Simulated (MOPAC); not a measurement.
**C2H6BN (SMILES B1CCN1), step by step**

We compute a structure relaxation (singlet C2H6BN, PM6-DH+), then vibrational wavenumbers (singlet C2H6BN, PM6-DH+), then the charge distribution (singlet C2H6BN, PM6-DH+), then the vertical excitations (singlet C2H6BN, INDO/S(20 orbitals)), then the energy (triplet C2H6BN, PM6-DH+), then a geometry optimisation (triplet C2H6BN, PM6-DH+) of C2H6BN. 

Program for the calculation: MOPAC 23.2.5.

6 further runs of the same task are left out: 6 set aside as unsound or not needed.

### Step 1. The structure to begin with

C2H6BN: 10 atoms, total charge 0, spin state singlet. SMILES: `B1CCN1`. All atoms were displaced at random from a relaxed shape. The run starts from this shape.

Bond lengths: B1–C2 1.601 Å, C2–C3 1.497 Å, B1–N4 1.378 Å, C3–N4 1.408 Å, B1–H5 1.145 Å, C2–H6 1.031 Å, C2–H7 1.116 Å, C3–H8 1.126 Å, C3–H9 1.094 Å, N4–H10 1.088 Å. Some angles: B1–C2–C3 85.0°, C2–B1–N4 87.2°, C2–C3–N4 90.4°, B1–N4–C3 97.4°, B1–C2–H6 119.3°, B1–C2–H7 118.2°, C3–C2–H6 117.0°, C3–C2–H7 114.1°, C2–B1–H5 140.6°, N4–B1–H5 132.1°.

### Step 2. A structure relaxation at PM6-DH+ (run 1)

Input file calc.mop:

```
PM6-DH+ PRECISE GNORM=0.05 EF CYCLES=300 AUX(PRECISION=6) T=10M THREADS=1
optimise of C2H6BN
B1CCN1
B     -0.216814     0.743059    -0.964183
C      0.135268     0.776791     0.597543
C      0.130956    -0.716490     0.495720
N     -0.178822    -0.631850    -0.874741
H     -0.438750     1.450294    -1.837283
H     -0.534334     1.202853     1.256316
H      1.115667     1.209476     0.908390
H     -0.597833    -1.254745     1.164423
H      1.072323    -1.218782     0.739241
H     -0.352054    -1.509795    -1.493465
```

On the command line:

```console
mopac calc.mop
```

calc.out (excerpt; [...] marks lines left out):

```text
MOPAC v23.2.5
PM6-DH+ CALCULATION RESULTS
[...]
 *  GNORM      - EXIT WHEN GRADIENT NORM DROPS BELOW 0.050
[...]
           Empirical Formula: C2 H6 N B  =    10 atoms
      MOLECULAR POINT GROUP   :   Cs
[...]
 CYCLE:     1 TIME:   0.004 TIME LEFT: 10.00M  GRAD.:   192.913 HEAT:  5.980869
[...]
 CYCLE:    32 TIME:   0.004 TIME LEFT: 10.00M  GRAD.:     0.043 HEAT: -5.165113
[...]
     SCF FIELD WAS ACHIEVED
[...]
          FINAL HEAT OF FORMATION =         -5.16511 KCAL/MOL =     -21.61083 KJ/MOL
          COSMO AREA              =         98.86 SQUARE ANGSTROMS
          COSMO VOLUME            =         82.88 CUBIC ANGSTROMS
          GRADIENT NORM           =          0.04255          =       0.01346 PER ATOM
          IONIZATION POTENTIAL    =         10.009147 EV
          HOMO LUMO ENERGIES (EV) =        -10.009  1.476
          NO. OF FILLED LEVELS    =         11
          MOLECULAR WEIGHT        =         54.8861         POINT GROUP:  Cs
[...]
              NET ATOMIC CHARGES AND DIPOLE CONTRIBUTIONS
  ATOM NO.   TYPE          CHARGE      No. of ELECS.   s-Pop       p-Pop
    1          B           0.000196        2.9998     1.08469     1.91512
    2          C          -0.413674        4.4137     1.10517     3.30851
    3          C          -0.101996        4.1020     1.09475     3.00724
    4          N          -0.371771        5.3718     1.47295     3.89883
    5          H           0.095361        0.9046     0.90464
    6          H           0.149144        0.8509     0.85086
    7          H           0.149151        0.8508     0.85085
    8          H           0.124074        0.8759     0.87593
    9          H           0.124072        0.8759     0.87593
   10          H           0.245443        0.7546     0.75456
 DIPOLE           X         Y         Z       TOTAL
 POINT-CHG.     0.045    -0.717     0.176     0.740
[...]
 * JOB ENDED NORMALLY *
[...]
```

Run time: 0.06 s. Hardware: 1 thread of Intel Xeon 6975P-C (Granite Rapids), shared host.

Steps, from the record of the run:

```tsv
step	energy from the first frame kept (eV)	largest force (eV/Å)
0	0.0000	6.2844
2	-0.3829	1.9216
4	-0.4597	0.5682
6	-0.4779	0.3365
8	-0.4814	0.2326
10	-0.4828	0.0609
12	-0.4831	0.0303
14	-0.4832	0.0119
16	-0.4833	0.0110
18	-0.4833	0.0055
20	-0.4833	0.0042
22	-0.4833	0.0038
24	-0.4833	0.0028
26	-0.4833	0.0021
28	-0.4833	0.0031
30	-0.4833	0.0013
31	-0.4833	0.0011
```

After the run. Bond lengths: B1–C2 1.617 Å, C2–C3 1.548 Å, B1–N4 1.404 Å, C3–N4 1.491 Å, B1–H5 1.176 Å, C2–H6 1.089 Å, C2–H7 1.089 Å, C3–H8 1.104 Å, C3–H9 1.104 Å, N4–H10 0.989 Å. Some angles: B1–C2–C3 83.6°, C2–B1–N4 91.6°, C2–C3–N4 91.2°, B1–N4–C3 93.5°, B1–C2–H6 115.7°, B1–C2–H7 115.7°, C3–C2–H6 115.6°, C3–C2–H7 115.6°, C2–B1–H5 134.5°, N4–B1–H5 133.8°.

### Step 3. The harmonic vibrations at PM6-DH+ (run 2)

Input file run.mop:

```
PM6-DH+ FORCE THERMO(200,400,100) CHARGE=0 AUX(PRECISION=6) T=10M THREADS=1
frequencies of C2H6BN
B1CCN1
B -0.215465 1 0.721801 1 -0.952435 1
C 0.155725 1 0.806858 1 0.619254 1
C 0.141295 1 -0.738012 1 0.529318 1
N -0.201508 1 -0.681731 1 -0.921104 1
H -0.418152 1 1.515537 1 -1.796070 1
H -0.605039 1 1.247029 1 1.261630 1
H 1.120088 1 1.254641 1 0.853200 1
H -0.629621 1 -1.231584 1 1.146682 1
H 1.110988 1 -1.223963 1 0.735607 1
H -0.339403 1 -1.456289 1 -1.519997 1
```

On the command line:

```console
mopac run.mop
```

run.out (excerpt; [...] marks lines left out):

```text
MOPAC v23.2.5
PM6-DH+ CALCULATION RESULTS
[...]
           Empirical Formula: C2 H6 N B  =    10 atoms
      MOLECULAR POINT GROUP   :   Cs
[...]
 DIPOLE           X         Y         Z       TOTAL
 POINT-CHG.     0.144     0.726     0.000     0.740
 HYBRID         0.106     0.852     0.000     0.858
 SUM            0.250     1.578     0.000     1.598
          GRADIENT NORM =   0.04411
[...]
          ZERO POINT ENERGY      49.161 KCAL/MOL
[...]
 FREQUENCY           270.99         C  2 -- C  3         +12.8% (136.6%)      0.0%
[...]
 FREQUENCY           482.53         N  4 -- H 10         +74.0% ( 98.5%)      0.0%
[...]
 FREQUENCY          2736.13         C  3 -- H  8         +48.9% ( 69.2%)     96.4%
[...]
 FREQUENCY          2769.22         C  2 -- H  7         +48.8% ( 69.2%)     96.4%
[...]
 FREQUENCY          2848.02         N  4 -- H 10         +96.1% ( 99.8%)    100.0%
[...]
 FREQUENCY          2959.29         B  1 -- H  5         +94.2% ( 99.8%)    100.0%
[...]
 * JOB ENDED NORMALLY *
[...]
```

It took 0.1 s on 1 thread of Intel Xeon 6975P-C (Granite Rapids), shared host.

### Step 4. The charge distribution at PM6-DH+ (run 3)

Input file input.mop:

```
PM6-DH+ VECTORS 1SCF ESP SUPER AUX(PRECISION=9) THREADS=1
C2H6BN charge 0

B     -0.215465 1     0.721801 1    -0.952435 1
C      0.155725 1     0.806858 1     0.619254 1
C      0.141295 1    -0.738012 1     0.529318 1
N     -0.201508 1    -0.681731 1    -0.921104 1
H     -0.418152 1     1.515537 1    -1.796070 1
H     -0.605039 1     1.247029 1     1.261630 1
H      1.120088 1     1.254641 1     0.853200 1
H     -0.629621 1    -1.231584 1     1.146682 1
H      1.110988 1    -1.223963 1     0.735607 1
H     -0.339403 1    -1.456289 1    -1.519997 1
```

On the command line:

```console
mopac input.mop
```

input.out:

```text
MOPAC v23.2.5
PM6-DH+ CALCULATION RESULTS

 *  PM6-DH+    - CORRECT DISPERSION AND HYDROGEN BOND TERMS USING PM6-DH+
 *  ESP        - ELECTROSTATIC POTENTIAL CALCULATION
 *  1SCF       - DO 1 SCF AND THEN STOP
 *  THREADS=1  - MULTI-THREADING NOT USED
 *  AUX        - OUTPUT AUXILIARY INFORMATION
 *  VECTORS    - FINAL EIGENVECTORS TO BE PRINTED
 *  SUPER      - PRINT SUPERDELOCALIZABILITIES
PM6-DH+ VECTORS 1SCF ESP SUPER AUX(PRECISION=9) THREADS=1
 C2H6BN charge 0

   ATOM   CHEMICAL          X               Y               Z
  NUMBER   SYMBOL      (ANGSTROMS)     (ANGSTROMS)     (ANGSTROMS)

     1       B         -0.21546500  *   0.72180100  *  -0.95243500  *
     2       C          0.15572500  *   0.80685800  *   0.61925400  *
     3       C          0.14129500  *  -0.73801200  *   0.52931800  *
     4       N         -0.20150800  *  -0.68173100  *  -0.92110400  *
     5       H         -0.41815200  *   1.51553700  *  -1.79607000  *
     6       H         -0.60503900  *   1.24702900  *   1.26163000  *
     7       H          1.12008800  *   1.25464100  *   0.85320000  *
     8       H         -0.62962100  *  -1.23158400  *   1.14668200  *
     9       H          1.11098800  *  -1.22396300  *   0.73560700  *
    10       H         -0.33940300  *  -1.45628900  *  -1.51999700  *

          CARTESIAN COORDINATES

    NO.       ATOM           X           Y           Z

     1         B         -0.2155      0.7218     -0.9524
     2         C          0.1557      0.8069      0.6193
     3         C          0.1413     -0.7380      0.5293
     4         N         -0.2015     -0.6817     -0.9211
     5         H         -0.4182      1.5155     -1.7961
     6         H         -0.6050      1.2470      1.2616
     7         H          1.1201      1.2546      0.8532
     8         H         -0.6296     -1.2316      1.1467
     9         H          1.1110     -1.2240      0.7356
    10         H         -0.3394     -1.4563     -1.5200

 "Third-Generation Hydrogen-Bonding Corrections for Semiempirical QM Methods and Force Fields"

           Empirical Formula: C2 H6 N B  =    10 atoms

      MOLECULAR POINT GROUP   :   Cs

      RHF CALCULATION, NO. OF DOUBLY OCCUPIED LEVELS = 11

 -------------------------------------------------------------------------------
 PM6-DH+ VECTORS 1SCF ESP SUPER AUX(PRECISION=9) THREADS=1
 C2H6BN charge 0

     1SCF WAS SPECIFIED, SO BFGS WAS NOT USED
     SCF FIELD WAS ACHIEVED

                              PM6-DH+ CALCULATION

          FINAL HEAT OF FORMATION =         -5.16511 KCAL/MOL =     -21.61082 KJ/MOL

          COSMO AREA              =         98.86 SQUARE ANGSTROMS
          COSMO VOLUME            =         82.88 CUBIC ANGSTROMS

          IONIZATION POTENTIAL    =         10.009209 EV
          HOMO LUMO ENERGIES (EV) =        -10.009  1.476
          NO. OF FILLED LEVELS    =         11
          MOLECULAR WEIGHT        =         54.8861         POINT GROUP:  Cs

          MOLECULAR DIMENSIONS (Angstroms)

            Atom       Atom       Distance
            H     9    H     5     4.03144
            H    10    H     6     3.88323
            H     8    H     7     2.46278

          SCF CALCULATIONS        =          1

          WALL-CLOCK TIME         =      0.004 SECONDS
          COMPUTATION TIME        =      0.005 SECONDS

   ATOM   CHEMICAL          X               Y               Z
  NUMBER   SYMBOL      (ANGSTROMS)     (ANGSTROMS)     (ANGSTROMS)

     1       B         -0.21546500  *   0.72180100  *  -0.95243500  *
     2       C          0.15572500  *   0.80685800  *   0.61925400  *
     3       C          0.14129500  *  -0.73801200  *   0.52931800  *
     4       N         -0.20150800  *  -0.68173100  *  -0.92110400  *
     5       H         -0.41815200  *   1.51553700  *  -1.79607000  *
     6       H         -0.60503900  *   1.24702900  *   1.26163000  *
     7       H          1.12008800  *   1.25464100  *   0.85320000  *
     8       H         -0.62962100  *  -1.23158400  *   1.14668200  *
     9       H          1.11098800  *  -1.22396300  *   0.73560700  *
    10       H         -0.33940300  *  -1.45628900  *  -1.51999700  *

                             CARTESIAN COORDINATES

   1    B       -0.215465000     0.721801000    -0.952435000
   2    C        0.155725000     0.806858000     0.619254000
   3    C        0.141295000    -0.738012000     0.529318000
   4    N       -0.201508000    -0.681731000    -0.921104000
   5    H       -0.418152000     1.515537000    -1.796070000
   6    H       -0.605039000     1.247029000     1.261630000
   7    H        1.120088000     1.254641000     0.853200000
   8    H       -0.629621000    -1.231584000     1.146682000
   9    H        1.110988000    -1.223963000     0.735607000
  10    H       -0.339403000    -1.456289000    -1.519997000

           Empirical Formula: C2 H6 N B  =    10 atoms

      MOLECULAR POINT GROUP   :   Cs

                EIGENVECTORS

   Root No.       3         4         5         6         7         8         9        10

                 3 a'      4 a'      1 a"      5 a'      6 a'      2 a"      7 a'      8 a'

               -21.201   -18.447   -15.851   -15.465   -13.443   -12.409   -12.203   -10.362

  S   B    1   -0.2948    0.2898   -0.0001    0.4472    0.3015   -0.0001   -0.1177   -0.0835
  Px  B    1   -0.0133    0.0041    0.1770   -0.0650   -0.0088    0.0386   -0.0122   -0.1201
  Py  B    1    0.0254   -0.1674    0.0009    0.0364    0.4064    0.0002   -0.3313    0.0765
  Pz  B    1   -0.0555    0.0140   -0.0418   -0.2748   -0.0294   -0.0090   -0.0581   -0.5070
  S   C    2   -0.4009   -0.2431   -0.0000   -0.0636   -0.0157    0.0001   -0.0817   -0.0817
  Px  C    2    0.0049   -0.0623    0.4361    0.0008   -0.0458    0.5933    0.0691    0.1410
  Py  C    2   -0.1955   -0.1874    0.0019   -0.0100    0.3908    0.0023    0.4573   -0.2032
  Pz  C    2    0.0174   -0.2671   -0.1032    0.0024   -0.1870   -0.1406    0.2990    0.5916
  S   C    3    0.4763   -0.0022   -0.0000    0.0815   -0.0131    0.0000   -0.0723    0.0784
  Px  C    3    0.0189   -0.0468    0.5684    0.1051   -0.0708   -0.3884    0.0013   -0.0397
  Py  C    3   -0.2845    0.1125    0.0025   -0.1322   -0.3714   -0.0014   -0.4386    0.2191
  Pz  C    3    0.0747   -0.1956   -0.1345    0.4416   -0.3057    0.0919   -0.0018   -0.1637
  S   N    4   -0.0997   -0.0280    0.0000   -0.0559   -0.0377   -0.0001    0.1341    0.0652
  Px  N    4    0.0460    0.0672    0.3073   -0.1044    0.0760   -0.1850    0.0131    0.0462
  Py  N    4   -0.2047    0.5260    0.0013    0.2379   -0.2439   -0.0010    0.3622   -0.0054
  Pz  N    4    0.1911    0.2949   -0.0724   -0.4380    0.3174    0.0434    0.0636    0.1957
  S   H    5   -0.0954    0.0672   -0.0001    0.3609    0.3746   -0.0001   -0.2138    0.3492
  S   H    6   -0.2297   -0.2389   -0.2401   -0.0304    0.0552   -0.3822    0.1959    0.0940
  S   H    7   -0.2298   -0.2388    0.2401   -0.0302    0.0554    0.3820    0.1963    0.0941
  S   H    8    0.3089   -0.0866   -0.3240    0.2083    0.0293    0.2637    0.1171   -0.0984
  S   H    9    0.3090   -0.0867    0.3238    0.2086    0.0290   -0.2638    0.1169   -0.0986
  S   H   10   -0.0138   -0.4034   -0.0000    0.0565   -0.0277    0.0002   -0.2488   -0.1074

   Root No.      11        12        13        14        15        16        17        18

                 3 a"      4 a"      9 a'     10 a'     11 a'     12 a'      5 a"     13 a'

               -10.009     1.476     2.377     2.845     4.163     4.840     5.383     5.663

  S   B    1   -0.0001   -0.0003    0.4485    0.4171    0.1994   -0.0302   -0.0000   -0.1867
  Px  B    1    0.3915    0.8684   -0.0060    0.0880   -0.0331    0.0761   -0.0032    0.1102
  Py  B    1    0.0018    0.0040   -0.3318    0.2083   -0.1526    0.4923   -0.0001   -0.3169
  Pz  B    1   -0.0925   -0.2052   -0.0333    0.3755   -0.1436    0.3317    0.0007    0.4608
  S   C    2   -0.0000    0.0001   -0.0068   -0.1352   -0.2554   -0.1851    0.0001   -0.0815
  Px  C    2   -0.0582   -0.0306    0.0517    0.1027   -0.0053    0.0643    0.1919    0.0367
  Py  C    2   -0.0002   -0.0001   -0.1959   -0.1396    0.5843    0.1480    0.0008    0.0506
  Pz  C    2    0.0138    0.0070    0.2147    0.4312   -0.0117    0.2740   -0.0455    0.1557
  S   C    3    0.0000    0.0000    0.0712   -0.1846    0.2203    0.1826   -0.0001   -0.0818
  Px  C    3   -0.2394   -0.0117   -0.0911    0.0914    0.0353   -0.0888    0.5973    0.0215
  Py  C    3   -0.0011   -0.0000   -0.2210   -0.0596    0.5557    0.1834    0.0026    0.0048
  Pz  C    3    0.0565    0.0028   -0.3900    0.3858    0.1595   -0.3729   -0.1410    0.0913
  S   N    4    0.0001    0.0001   -0.4405    0.1809   -0.1165    0.0045    0.0000   -0.1491
  Px  N    4    0.8003   -0.4115   -0.0191    0.0616    0.0446   -0.0844   -0.0828    0.0487
  Py  N    4    0.0037   -0.0018   -0.1013   -0.1761   -0.1153    0.3561   -0.0004    0.1598
  Pz  N    4   -0.1890    0.0972   -0.0824    0.2578    0.1868   -0.3504    0.0196    0.2093
  S   H    5    0.0000    0.0002   -0.2507   -0.2073   -0.1724   -0.0789    0.0001    0.5788
  S   H    6    0.0463    0.0931    0.0241   -0.0607   -0.0305   -0.0517    0.2015   -0.0344
  S   H    7   -0.0463   -0.0932    0.0240   -0.0607   -0.0305   -0.0519   -0.2015   -0.0345
  S   H    8    0.2163   -0.0572   -0.0464   -0.0468    0.0095    0.0912    0.4981    0.0129
  S   H    9   -0.2162    0.0572   -0.0464   -0.0468    0.0094    0.0911   -0.4979    0.0129
  S   H   10   -0.0000   -0.0000    0.3261   -0.1270    0.1698    0.0819   -0.0000    0.3978

           SUPERDELOCALIZABILITIES

 Mulliken electronegativity:        4.266492
 Parr & Pople absolute hardness:    5.742717
 Schuurmann MO shift alpha:        -4.266492

 Ehomo:                           -10.009209
 Elumo:                             1.476224

  a   n        Dn(r)        De(r)   q(r) - Z(r)

  B   1    -0.684469    -0.332638    -2.999919
  C   2    -0.390691    -0.462902    -4.413552
  C   3    -0.445368    -0.364840    -4.102065
  N   4    -0.319829    -0.524547    -5.371719

 Total:    -1.840357    -1.684926

  a   n        piS(r)

  B   1    -0.207208
  C   2    -0.202126
  C   3    -0.190003
  N   4    -0.167606

 Total:    -0.766943

  a   n       homo-1         homo         lumo       lumo+1

  B   1    28.426913    16.183675    79.620812    31.237834
  C   2    41.790787     0.358341     0.098700     8.720142
  C   3     8.253712     6.049260     0.014510    21.431113
  N   4     4.471799    67.626095    17.877021    21.147373

              NET ATOMIC CHARGES AND DIPOLE CONTRIBUTIONS

  ATOM NO.   TYPE          CHARGE      No. of ELECS.   s-Pop       p-Pop
    1          B           0.000016        3.0000     1.08474     1.91524
    2          C          -0.413489        4.4135     1.10517     3.30832
    3          C          -0.102094        4.1021     1.09475     3.00734
    4          N          -0.371693        5.3717     1.47293     3.89876
    5          H           0.095406        0.9046     0.90459
    6          H           0.149114        0.8509     0.85089
    7          H           0.149121        0.8509     0.85088
    8          H           0.124097        0.8759     0.87590
    9          H           0.124094        0.8759     0.87591
   10          H           0.245428        0.7546     0.75457
 DIPOLE           X         Y         Z       TOTAL
 POINT-CHG.     0.045    -0.717     0.177     0.740
 HYBRID         0.038    -0.845     0.145     0.858
 SUM            0.083    -1.563     0.322     1.598

          ATOMIC ORBITAL ELECTRON POPULATIONS

     Atom    s        px        py        pz
    1  B   1.08474   0.41469   0.72198   0.77858
    2  C   1.10517   1.15317   0.99245   1.16271
    3  C   1.09475   1.10803   1.02934   0.86996
    4  N   1.47293   1.59676   1.16946   1.13254
    5  H   0.90459
    6  H   0.85089
    7  H   0.85088
    8  H   0.87590
    9  H   0.87591
   10  H   0.75457

NAICAS DUMPED:  10.00 PERCENT COMPLETE
NAICAS DUMPED:  20.00 PERCENT COMPLETE
NAICAS DUMPED:  30.00 PERCENT COMPLETE
NAICAS DUMPED:  40.00 PERCENT COMPLETE
NAICAS DUMPED:  50.00 PERCENT COMPLETE
NAICAS DUMPED:  60.00 PERCENT COMPLETE
NAICAS DUMPED:  70.00 PERCENT COMPLETE
NAICAS DUMPED:  80.00 PERCENT COMPLETE
NAICAS DUMPED:  90.00 PERCENT COMPLETE
NAICAS DUMPED: 100.00 PERCENT COMPLETE

            ELECTROSTATIC POTENTIAL CHARGES

               ATOM NO.    TYPE    CHARGE
                    1          B     0.1609
                    2          C    -0.7415
                    3          C     0.0427
                    4          N    -0.5103
                    5          H     0.0312
                    6          H     0.2405
                    7          H     0.2405
                    8          H     0.1087
                    9          H     0.1081
                   10          H     0.3193

            THE NUMBER OF POINTS IS:       576
            THE RMS DEVIATION IS:       1.1636
            THE RRMS DEVIATION IS:      0.1931

     DIPOLE MOMENT EVALUATED FROM THE POINT CHARGES

             X        Y        Z       TOTAL
           0.0614  -1.1903   0.2481   1.2175

         TIME TO CALCULATE ESP:    0.03 SECONDS

 *                    *
 * JOB ENDED NORMALLY *
 *                    *

 TOTAL JOB TIME:             0.04 SECONDS

 == MOPAC DONE ==
```

It took 0.06 s on 1 thread of Intel Xeon 6975P-C (Granite Rapids), shared host.

Atomic charges (e):

```tsv
atom	program's own	ESP
B1	+0.000	+0.161
C2	-0.413	-0.742
C3	-0.102	+0.043
N4	-0.372	-0.510
H5	+0.095	+0.031
H6	+0.149	+0.241
H7	+0.149	+0.240
H8	+0.124	+0.109
H9	+0.124	+0.108
H10	+0.245	+0.319
```

(Continued in part 2 of 3.)
